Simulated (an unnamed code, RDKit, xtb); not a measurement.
**Isomers of C5H6N2O, a sample narrowed down**

Which of a sample of isomers of C5H6N2O is the most stable in the gas at 298.15 K, and what are its properties? The sample is small against all isomers, and the most stable one of this formula need not be in it.

The funnel: GFN2-xTB relaxations, single points with a density functional, relaxations at B3LYP-D3(BJ)/def2-SVP, harmonic vibrations (at GFN2-xTB), and a last energy at a higher level. All values are calculated.

### 1 Possible bonding patterns

Isomers were taken from a list of plausible structures; this is a sample, not all of them. That gives 12 candidates.

Candidates are built by distance geometry, with a force field where one applies, in up to four conformers (letters a to d).

### 2 Cheap relaxation of all starts

All 26 starts are relaxed the same way. One of them, c268a (taken from a list of tautomers, embedded by distance geometry and MMFF94), in full:

start.xyz reads:

```xyz
14
c268a
C     -0.049658    -0.668156     2.373395
C     -0.927856    -0.330330     1.163497
C     -1.304854     0.092357    -1.038648
C     -1.127407     1.067335    -1.930188
C     -0.075150     2.006490    -1.856648
N     -0.444803    -0.132994     0.015233
N      0.828923     2.811449    -1.827912
O     -2.235585    -0.195742     1.556863
H     -0.454926    -1.583963     2.829751
H      0.958966    -0.888567     2.007576
H     -0.023296     0.147742     3.078346
H     -2.740780     0.188853     0.810126
H     -2.110188    -0.637065    -1.192593
H     -1.803869     1.165995    -2.761675
```

Launch:

```
$ xtb start.xyz --gfn 2 --opt
```

The log of the run (excerpt; [...] marks lines left out):

```text
* xtb version 6.7.1
[...]
          :  # basis functions                  38          :
[...]
          :  # electrons                        42          :
[...]
          :  Hamiltonian                  GFN2-xTB          :
[...]
          :  net charge                          0          :
          :  unpaired electrons                  0          :
[...]
   *** convergence criteria satisfied after 12 iterations ***
[...]
   *** GEOMETRY OPTIMIZATION CONVERGED AFTER 41 ITERATIONS ***
[...]
   *** convergence criteria satisfied after 3 iterations ***
[...]
         ::                     SUMMARY                     ::
         :::::::::::::::::::::::::::::::::::::::::::::::::::::
         :: total energy             -23.613290315804 Eh    ::
         :: gradient norm              0.000512254586 Eh/a0 ::
         :: HOMO-LUMO gap              3.205955267391 eV    ::
         ::.................................................::
         :: SCC energy               -23.987541122115 Eh    ::
         :: -> isotropic ES            0.038283091655 Eh    ::
         :: -> anisotropic ES          0.005208542392 Eh    ::
         :: -> anisotropic XC          0.024027691237 Eh    ::
         :: -> dispersion             -0.009600012448 Eh    ::
         :: repulsion energy           0.374250806311 Eh    ::
         :: add. restraining           0.000000000000 Eh    ::
         :: total charge              -0.000000000000 e     ::
         :::::::::::::::::::::::::::::::::::::::::::::::::::::
[...]
        21        2.0000           -0.3888610             -10.5814 (HOMO)
        22                         -0.2710443              -7.3755 (LUMO)
[...]
     #   Z          covCN         q      C6AA      α(0)
     1   6 C        3.760    -0.134    23.118     6.854
     2   6 C        2.763     0.258    22.656     7.795
     3   6 C        2.851     0.058    26.698     8.469
     4   6 C        2.892    -0.077    29.933     8.970
     5   6 C        1.905     0.108    28.440     8.613
     6   7 N        1.833    -0.241    27.139     7.720
     7   7 N        0.911    -0.269    26.971     7.511
     8   8 O        1.660    -0.364    20.158     6.061
     9   1 H        0.925     0.083     1.950     2.183
    10   1 H        0.925     0.078     1.995     2.209
    11   1 H        0.925     0.087     1.905     2.158
    12   1 H        0.805     0.315     0.677     1.293
    13   1 H        0.925     0.047     2.353     2.399
    14   1 H        0.926     0.051     2.313     2.378
[...]
molecular dipole:
                 x           y           z       tot (Debye)
 q only:       -0.444      -1.020       0.391
   full:       -0.826      -1.147      -0.039       3.594
molecular quadrupole (traceless):
[...]
          | TOTAL ENERGY              -23.613290315804 Eh   |
          | GRADIENT NORM               0.000512254586 Eh/α |
          | HOMO-LUMO GAP               3.205955267391 eV   |
           -------------------------------------------------
[...]
```

### 3 Distinct minima at GFN2-xTB

26 of the 26 relaxations converged; the search merged 1 into others by its test of bonds and energy. 25 distinct structures remain, the lowest 22 here:

```
label  start      SMILES after     spin  energy (kcal/mol)
c171a  drawn   CC(=O)N/C=C\C#N  singlet                0.0
c485a  drawn   CC(=O)N/C=C/C#N  singlet                1.5
c485b  drawn   CC(=O)N/C=C/C#N  singlet                3.2
c171b  drawn   CC(=O)N/C=C\C#N  singlet                7.6
c268a  drawn  C/C(O)=N/C=C\C#N  singlet                9.8
c323a  drawn  C/C(O)=N/C=C/C#N  singlet               10.3
c902a  drawn   CC(=O)/N=C\CC#N  singlet               10.6
c130a  drawn  C/C(O)=N\C=C\C#N  singlet               10.8
c902b  drawn   CC(=O)/N=C\CC#N  singlet               11.6
c544a  drawn   CC(=O)/N=C/CC#N  singlet               11.6
c556a  drawn  C/C(O)=N\C=C/C#N  singlet               12.0
c046a  drawn   C=C(O)N/C=C\C#N  singlet               18.4
c046b  drawn   C=C(O)N/C=C\C#N  singlet               18.5
c046d  drawn   C=C(O)N/C=C\C#N  singlet               21.4
c046c  drawn   C=C(O)N/C=C\C#N  singlet               21.8
c351d  drawn   C=C(O)N/C=C/C#N  singlet               21.9
c351a  drawn   C=C(O)N/C=C/C#N  singlet               22.3
c351c  drawn   C=C(O)N/C=C/C#N  singlet               22.9
c351b  drawn   C=C(O)N/C=C/C#N  singlet               24.4
c158c  drawn   C=C(O)/N=C/CC#N  singlet               24.7
c357c  drawn   C=C(O)/N=C\CC#N  singlet               25.7
c357b  drawn   C=C(O)/N=C\CC#N  singlet               25.7
```

### 4 Second filter: single points

A choice of the minima (the low ones first, few conformers of a pattern, up to a cap) and the lowest that fell apart get a single point at r2SCAN-D4/def2-SVP on the tight-binding geometry, and one at HF/STO-3G for comparison. Some singlets are also tried as triplets at the same geometry (label ending in t). Within 40 kcal/mol but not screened, among others: c046d, c046c, c351c, c351b, c357c, c357b, c357d, c158a, c357a. The first, c171a:

input.yaml reads:

```yaml
crystal:
  periodic: [false, false, false]
  atoms:
    - {symbol: C, position_ang: [-1.531243, -1.702207, 1.086368]}
    - {symbol: C, position_ang: [-0.873467, -0.357889, 1.260699]}
    - {symbol: C, position_ang: [-0.577832, 1.755523, 0.120904]}
    - {symbol: C, position_ang: [-0.771716, 2.583753, -0.917660]}
    - {symbol: C, position_ang: [-1.518628, 2.199749, -2.040849]}
    - {symbol: N, position_ang: [-1.079541, 0.482297, 0.184926]}
    - {symbol: "N", position_ang: [-2.136499, 1.853511, -2.945579]}
    - {symbol: O, position_ang: [-0.228538, -0.020855, 2.221316]}
    - {symbol: H, position_ang: [-1.117977, -2.208799, 0.216226]}
    - {symbol: H, position_ang: [-1.354859, -2.307306, 1.970844]}
    - {symbol: H, position_ang: [-2.602623, -1.579237, 0.940649]}
    - {symbol: H, position_ang: [-1.626451, 0.158031, -0.602992]}
    - {symbol: H, position_ang: [-0.004248, 2.043620, 0.990489]}
    - {symbol: H, position_ang: [-0.358021, 3.579333, -0.922766]}
basis:
  gaussian:
    orbitals: def2-SVP
hamiltonian:
  xc: r2scan
  dispersion: d4
scf:
  lower_state_search: off
output: {orbitals: {seedname: orbitals}}
```

Launch:

```
$ dft run input.yaml --threads 2 --pin off --max-ram 5220MiB --events-out events.jsonl --progress --plain --runs-dir runs
```

The log of the run (excerpt; [...] marks lines left out):

```text
Warning: RAYON_NUM_THREADS=2 ignored (pool sized by the plan → 2); use --threads N
Functional definition: r2SCAN
  name "r2SCAN"
[...]
1625 factors; their error is unknown
[...]
mean field -10295.87195244 eV, -378.3663154596 hartree, gradient 8.2e-6 eV, S^2 0.000000; 0 other end points of the search recorded, 0 dependent functions left out
reference -10295.87196163 eV, -378.3663157971 hartree; 29, 29 occupied and 113, 113 virtual orbitals, 1625 factors
Total energy: -10295.95574020 eV, -378.3693946030 hartree
Checks for a lower state left out: stability, starts, cluster_reference, orbital_swaps, neighbouring_geometries, increment
```

Run time: 5.7 s. Hardware: 2 threads of Intel Xeon at 2.50GHz (Skylake/Cascade Lake), shared host; peak memory 0.18 GiB.

Relative energies in kcal/mol, each column from its lowest structure that stays in one piece:

```
 label            SMILES     spin  GFN2-xTB  HF/STO-3G  r2SCAN-D4/def2-SVP
 c171a   CC(=O)N/C=C\C#N  singlet       0.0        0.0                 0.0
 c485a   CC(=O)N/C=C/C#N  singlet       1.5        0.9                 2.7
 c485b   CC(=O)N/C=C/C#N  singlet       3.2        2.6                 4.2
 c171b   CC(=O)N/C=C\C#N  singlet       7.6        7.5                10.2
 c130a  C/C(O)=N\C=C\C#N  singlet      10.8       13.3                16.3
 c556a  C/C(O)=N\C=C/C#N  singlet      12.0       13.7                16.7
 c268a  C/C(O)=N/C=C\C#N  singlet       9.8       20.7                18.2
 c323a  C/C(O)=N/C=C/C#N  singlet      10.3       19.2                19.3
 c544a   CC(=O)/N=C/CC#N  singlet      11.6       11.2                21.7
 c902a   CC(=O)/N=C\CC#N  singlet      10.6       12.0                22.2
 c902b   CC(=O)/N=C\CC#N  singlet      11.6       12.0                22.3
 c046a   C=C(O)N/C=C\C#N  singlet      18.4       27.6                24.3
 c046b   C=C(O)N/C=C\C#N  singlet      18.5       28.7                26.0
 c351d   C=C(O)N/C=C/C#N  singlet      21.9       31.9                29.5
 c351a   C=C(O)N/C=C/C#N  singlet      22.3       33.7                31.0
 c158c   C=C(O)/N=C/CC#N  singlet      24.7       27.5                35.5
c171at   CC(=O)N/C=C\C#N  triplet         –          –                74.7
```

### 5 Refinement at B3LYP-D3(BJ)/def2-SVP

6 candidates are relaxed at B3LYP-D3(BJ)/def2-SVP (chosen among the lowest in one piece, one conformer a pattern). The first, c171a:

Changes to input.yaml since step 4:

```diff
@@ -9,3 +9,3 @@
     - {symbol: N, position_ang: [-1.079541, 0.482297, 0.184926]}
-    - {symbol: "N", position_ang: [-2.136499, 1.853511, -2.945579]}
+    - {symbol: N, position_ang: [-2.136499, 1.853511, -2.945579]}
     - {symbol: O, position_ang: [-0.228538, -0.020855, 2.221316]}
@@ -18,9 +18,5 @@
 basis:
-  gaussian:
-    orbitals: def2-SVP
-hamiltonian:
-  xc: r2scan
-  dispersion: d4
-scf:
-  lower_state_search: off
-output: {orbitals: {seedname: orbitals}}
+  gaussian: {orbitals: def2-SVP}
+hamiltonian: {xc: {name: B3LYP}, dispersion: d3bj}
+scf: {lower_state_search: "off"}
+relax: {f_tol: 0.006}
```

Launch:

```
$ dft run input.yaml --threads 2 --pin off --max-ram 5220MiB --events-out events.jsonl --progress --plain --runs-dir runs
```

The log of the run (excerpt; [...] marks lines left out):

```text
Warning: RAYON_NUM_THREADS=2 ignored (pool sized by the plan → 2); use --threads N
[...]
Functional definition: B3LYP
  name "B3LYP"
[...]
1623 factors; integrals over basis functions are off by at most 3.2e-4 eV
[...]
mean field -10301.75401806 eV, -378.5824773840 hartree, gradient 5.8e-6 eV, S^2 0.000000; 0 other end points of the search recorded, 0 dependent functions left out
[...]
reference -10301.75428255 eV, -378.5824871038 hartree; 29, 29 occupied and 113, 113 virtual orbitals, 1623 factors
relax step   1: F+E_penalty+E_count = -10302.30740526 eV  Δ(F+E_penalty+E_count) = +0.000e0 eV  max|allowed force component| = 1.477e0 eV/Å  Δτ_max = 0.0000 Å  (17 SCF iters, accepted)
[...]
relax step   3: F+E_penalty+E_count = -10302.36456802 eV  Δ(F+E_penalty+E_count) = -4.541e-3 eV  max|allowed force component| = 8.256e-2 eV/Å  Δτ_max = 0.0177 Å  (24 SCF iters, accepted)
[...]
Atom 5 at    -1.092208     0.485213     0.164209 Å, force     0.000986     0.000279     0.001944 eV/Å
Atom 6 at    -2.146322     1.870916    -2.979085 Å, force    -0.001149    -0.001327    -0.001332 eV/Å
Atom 7 at    -0.234569    -0.013569     2.214939 Å, force     0.000096    -0.000545     0.000619 eV/Å
Atom 8 at    -1.121721    -2.253097     0.230989 Å, force    -0.000212     0.000574     0.000000 eV/Å
Atom 9 at    -1.327528    -2.310514     2.012487 Å, force     0.000059    -0.000079    -0.000356 eV/Å
Atom 10 at    -2.616194    -1.626065     0.966785 Å, force     0.000320     0.000444    -0.000037 eV/Å
Atom 11 at    -1.642959     0.152720    -0.623584 Å, force     0.000383     0.001707    -0.000918 eV/Å
Atom 12 at    -0.005905     2.035767     0.992537 Å, force     0.000157    -0.000356     0.001029 eV/Å
Atom 13 at    -0.321603     3.612826    -0.890197 Å, force    -0.000182    -0.000433     0.000033 eV/Å
Dipole moment:     0.031227    -0.261290     0.266587 e Å
Checks for a lower state left out: stability, starts, cluster_reference, orbital_swaps, neighbouring_geometries, increment
```

Wall time 89 s (2 threads of Intel Xeon at 2.50GHz (Skylake/Cascade Lake), shared host); peak memory 0.37 GiB.

Energy change by step (eV): 0.0000, -0.0526, -0.0572, -0.0577, -0.0579, -0.0581, -0.0580, -0.0581, -0.0581.

After the run. Bond lengths: C1–C2 1.513 Å, C3–C4 1.355 Å, C4–C5 1.423 Å, C2–N6 1.398 Å, C3–N6 1.372 Å, C5–N7 1.164 Å, C2–O8 1.210 Å, C1–H9 1.102 Å, C1–H10 1.096 Å, C1–H11 1.102 Å, N6–H12 1.017 Å, C3–H13 1.092 Å, C4–H14 1.091 Å. Some angles: C1–C2–N6 114.0°, C1–C2–O8 124.4°, N6–C2–O8 121.6°, C3–C4–C5 121.1°, C4–C3–N6 124.7°, C4–C5–N7 176.6°, C2–N6–C3 122.7°, C2–C1–H9 110.6°, C2–C1–H10 108.9°, C2–C1–H11 110.7°.

### 6 The relaxed candidates

```
label     spin  r2SCAN-D4/def2-SVP (kcal/mol)  B3LYP-D3(BJ)/def2-SVP, relaxed (kcal/mol)   time
c171a  singlet                            0.0                                        0.0   89 s
c485a  singlet                            2.7                                        2.7   73 s
c130a  singlet                           16.3                                       16.2   58 s
c556a  singlet                           16.7                                       16.5   73 s
c268a  singlet                           18.2                                       17.8  2 min
c323a  singlet                           19.3                                       18.7   86 s
```

c171a: Bond lengths: C1–C2 1.513 Å, C3–C4 1.355 Å, C4–C5 1.423 Å, C2–N6 1.398 Å, C3–N6 1.372 Å, C5–N7 1.164 Å, C2–O8 1.210 Å, C1–H9 1.102 Å, C1–H10 1.096 Å, C1–H11 1.102 Å, N6–H12 1.017 Å, C3–H13 1.092 Å, C4–H14 1.091 Å. Some angles: C1–C2–N6 114.0°, C1–C2–O8 124.4°, N6–C2–O8 121.6°, C3–C4–C5 121.1°, C4–C3–N6 124.7°, C4–C5–N7 176.6°, C2–N6–C3 122.7°, C2–C1–H9 110.6°, C2–C1–H10 108.9°, C2–C1–H11 110.7°.

c485a: Bond lengths: C1–C2 1.513 Å, C3–C4 1.352 Å, C4–C5 1.423 Å, C2–N6 1.398 Å, C3–N6 1.375 Å, C5–N7 1.163 Å, C2–O8 1.210 Å, C1–H9 1.102 Å, C1–H10 1.096 Å, C1–H11 1.102 Å, N6–H12 1.015 Å, C3–H13 1.092 Å, C4–H14 1.095 Å. Some angles: C1–C2–N6 114.1°, C1–C2–O8 124.3°, N6–C2–O8 121.6°, C3–C4–C5 122.0°, C4–C3–N6 124.5°, C4–C5–N7 178.9°, C2–N6–C3 122.6°, C2–C1–H9 110.4°, C2–C1–H10 108.8°, C2–C1–H11 111.1°.

c130a: Bond lengths: C1–C2 1.504 Å, C3–C4 1.355 Å, C4–C5 1.423 Å, C2–N6 1.285 Å, C3–N6 1.374 Å, C5–N7 1.163 Å, C2–O8 1.336 Å, C1–H9 1.096 Å, C1–H10 1.101 Å, C1–H11 1.101 Å, O8–H12 0.975 Å, C3–H13 1.100 Å, C4–H14 1.093 Å. Some angles: C1–C2–N6 128.7°, C1–C2–O8 113.0°, N6–C2–O8 118.2°, C3–C4–C5 122.3°, C4–C3–N6 121.5°, C4–C5–N7 179.4°, C2–N6–C3 121.2°, C2–C1–H9 110.1°, C2–C1–H10 110.5°, C2–C1–H11 110.5°.

c556a: Bond lengths: C1–C2 1.504 Å, C3–C4 1.356 Å, C4–C5 1.425 Å, C2–N6 1.284 Å, C3–N6 1.372 Å, C5–N7 1.162 Å, C2–O8 1.335 Å, C1–H9 1.096 Å, C1–H10 1.101 Å, C1–H11 1.101 Å, O8–H12 0.975 Å, C3–H13 1.100 Å, C4–H14 1.092 Å. Some angles: C1–C2–N6 128.7°, C1–C2–O8 113.1°, N6–C2–O8 118.2°, C3–C4–C5 123.2°, C4–C3–N6 122.4°, C4–C5–N7 178.0°, C2–N6–C3 121.9°, C2–C1–H9 110.1°, C2–C1–H10 110.5°, C2–C1–H11 110.5°.

### 7 Vibrations and thermal terms

The lowest few go on as finalists. In this search the thermal terms come from GFN2-xTB at its own nearest minimum. The first, c171a:

start.xyz reads:

```xyz
14
c171a
C     -1.527750    -1.724098     1.108492
C     -0.882163    -0.364029     1.254336
C     -0.583749     1.758476     0.108658
C     -0.761428     2.615493    -0.926217
C     -1.517543     2.239485    -2.071774
N     -1.092208     0.485213     0.164209
N     -2.146322     1.870916    -2.979085
O     -0.234569    -0.013569     2.214939
H     -1.121721    -2.253097     0.230989
H     -1.327528    -2.310514     2.012487
H     -2.616194    -1.626065     0.966785
H     -1.642959     0.152720    -0.623584
H     -0.005905     2.035767     0.992537
H     -0.321603     3.612826    -0.890197
```

Launch:

```
$ xtb start.xyz --gfn 2 --ohess tight
```

The log of the run (excerpt; [...] marks lines left out):

```text
* xtb version 6.7.1
[...]
          :  # basis functions                  38          :
[...]
          :  # electrons                        42          :
[...]
          :  Hamiltonian                  GFN2-xTB          :
[...]
          :  net charge                          0          :
          :  unpaired electrons                  0          :
[...]
   *** convergence criteria satisfied after 12 iterations ***
[...]
   *** GEOMETRY OPTIMIZATION CONVERGED AFTER 9 ITERATIONS ***
[...]
   *** convergence criteria satisfied after 3 iterations ***
[...]
         ::                     SUMMARY                     ::
         :::::::::::::::::::::::::::::::::::::::::::::::::::::
         :: total energy             -23.628861532429 Eh    ::
         :: gradient norm              0.000142710936 Eh/a0 ::
         :: HOMO-LUMO gap              3.457342478377 eV    ::
         ::.................................................::
         :: SCC energy               -24.003884089738 Eh    ::
         :: -> isotropic ES            0.043695405477 Eh    ::
         :: -> anisotropic ES          0.002893970579 Eh    ::
         :: -> anisotropic XC          0.022558832692 Eh    ::
         :: -> dispersion             -0.008780980926 Eh    ::
         :: repulsion energy           0.375022557309 Eh    ::
         :: add. restraining           0.000000000000 Eh    ::
         :: total charge              -0.000000000000 e     ::
         :::::::::::::::::::::::::::::::::::::::::::::::::::::
[...]
        21        2.0000           -0.4088342             -11.1249 (HOMO)
        22                         -0.2817792              -7.6676 (LUMO)
[...]
molecular dipole:
                 x           y           z       tot (Debye)
 q only:       -0.134      -0.427       0.082
   full:       -0.042      -0.373       0.211       1.096
molecular quadrupole (traceless):
[...]
          | TOTAL ENERGY              -23.628861532428 Eh   |
          | TOTAL ENTHALPY            -23.516144245952 Eh   |
          | TOTAL FREE ENERGY         -23.559690008661 Eh   |
          | GRADIENT NORM               0.000142708368 Eh/α |
[...]
```

### 8 Thermal terms of the finalists

As xtb prints them, at 298.15 K, with its own treatment of low modes:

```
label            SMILES     spin  lowest mode (cm⁻¹)  zero-point (kcal/mol)  G − E (kcal/mol)
c171a   CC(=O)N/C=C\C#N  singlet                  69                   64.7              43.4
c485a   CC(=O)N/C=C/C#N  singlet                  75                   64.6              43.3
c130a  C/C(O)=N\C=C\C#N  singlet                 62i                   63.9              43.3
c556a  C/C(O)=N\C=C/C#N  singlet                 35i                   64.1              43.6
c268a  C/C(O)=N/C=C\C#N  singlet                  64                   64.1              42.8
c323a  C/C(O)=N/C=C/C#N  singlet                  71                   64.0              42.6
```

c130a, c556a keep an imaginary mode, so the thermal terms were not taken at a true minimum.

### 9 Energies at the top level

Each finalist gets a single point at CCSD(T)/def2-SVP + MP2/def2-TZVPP - MP2/def2-SVP.

c171a, CCSD(T)/def2-SVP:

input.yaml reads:

```yaml
crystal:
  periodic: [false, false, false]
  atoms:
    - {symbol: C, position_ang: [-1.527750, -1.724098, 1.108492]}
    - {symbol: C, position_ang: [-0.882163, -0.364029, 1.254336]}
    - {symbol: C, position_ang: [-0.583749, 1.758476, 0.108658]}
    - {symbol: C, position_ang: [-0.761428, 2.615493, -0.926217]}
    - {symbol: C, position_ang: [-1.517543, 2.239485, -2.071774]}
    - {symbol: "N", position_ang: [-1.092208, 0.485213, 0.164209]}
    - {symbol: "N", position_ang: [-2.146322, 1.870916, -2.979085]}
    - {symbol: O, position_ang: [-0.234569, -0.013569, 2.214939]}
    - {symbol: H, position_ang: [-1.121721, -2.253097, 0.230989]}
    - {symbol: H, position_ang: [-1.327528, -2.310514, 2.012487]}
    - {symbol: H, position_ang: [-2.616194, -1.626065, 0.966785]}
    - {symbol: H, position_ang: [-1.642959, 0.152720, -0.623584]}
    - {symbol: H, position_ang: [-0.005905, 2.035767, 0.992537]}
    - {symbol: H, position_ang: [-0.321603, 3.612826, -0.890197]}
basis:
  gaussian: {orbitals: def2-SVP}
correlation: {method: ccsd_t, frozen_orbitals: {C: 1, O: 1, "N": 1, H: 0}}
```

Launch:

```
$ dft run input.yaml --threads 2 --pin off --max-ram 5220MiB --events-out events.jsonl --progress --plain --runs-dir runs
```

The log of the run (excerpt; [...] marks lines left out):

```text
Warning: RAYON_NUM_THREADS=2 ignored (pool sized by the plan → 2); use --threads N
Functional definition: HF
  name "HF"
[...]
1456 factors; integrals over basis functions are off by at most 1.4e-3 eV
[...]
mean field -10239.92238053 eV, -376.3102066156 hartree, gradient 2.8e-6 eV, S^2 0.000000; 0 other end points of the search recorded, 0 dependent functions left out; unrestricted orbitals would lower it
8 core orbitals not correlated: weight in the atoms' cores, before any rotation towards them, 1.000 or more for the frozen orbitals, at most 0.000 for the correlated occupied ones
reference -10239.92238053 eV, -376.3102066156 hartree; 21, 21 occupied and 113, 113 virtual orbitals, 1456 factors
second order -31.27859447 eV of doubles, -0.00000000 eV of singles
cycle   1  -31.28532412 eV  change   -6.7e-3 eV  update   1.5e-1
[...]
cycle  10  -32.47165556 eV  change   -2.0e-5 eV  update   3.4e-5
perturbative correction -1.25936004 eV, -0.0462806279 hartree
Total energy: -10273.65339613 eV, -377.5497985753 hartree
```

It took 1.9 min on 2 threads of Intel Xeon at 2.50GHz (Skylake/Cascade Lake), shared host; peak memory 1.3 GiB.

(Continued in part 2 of 2.)
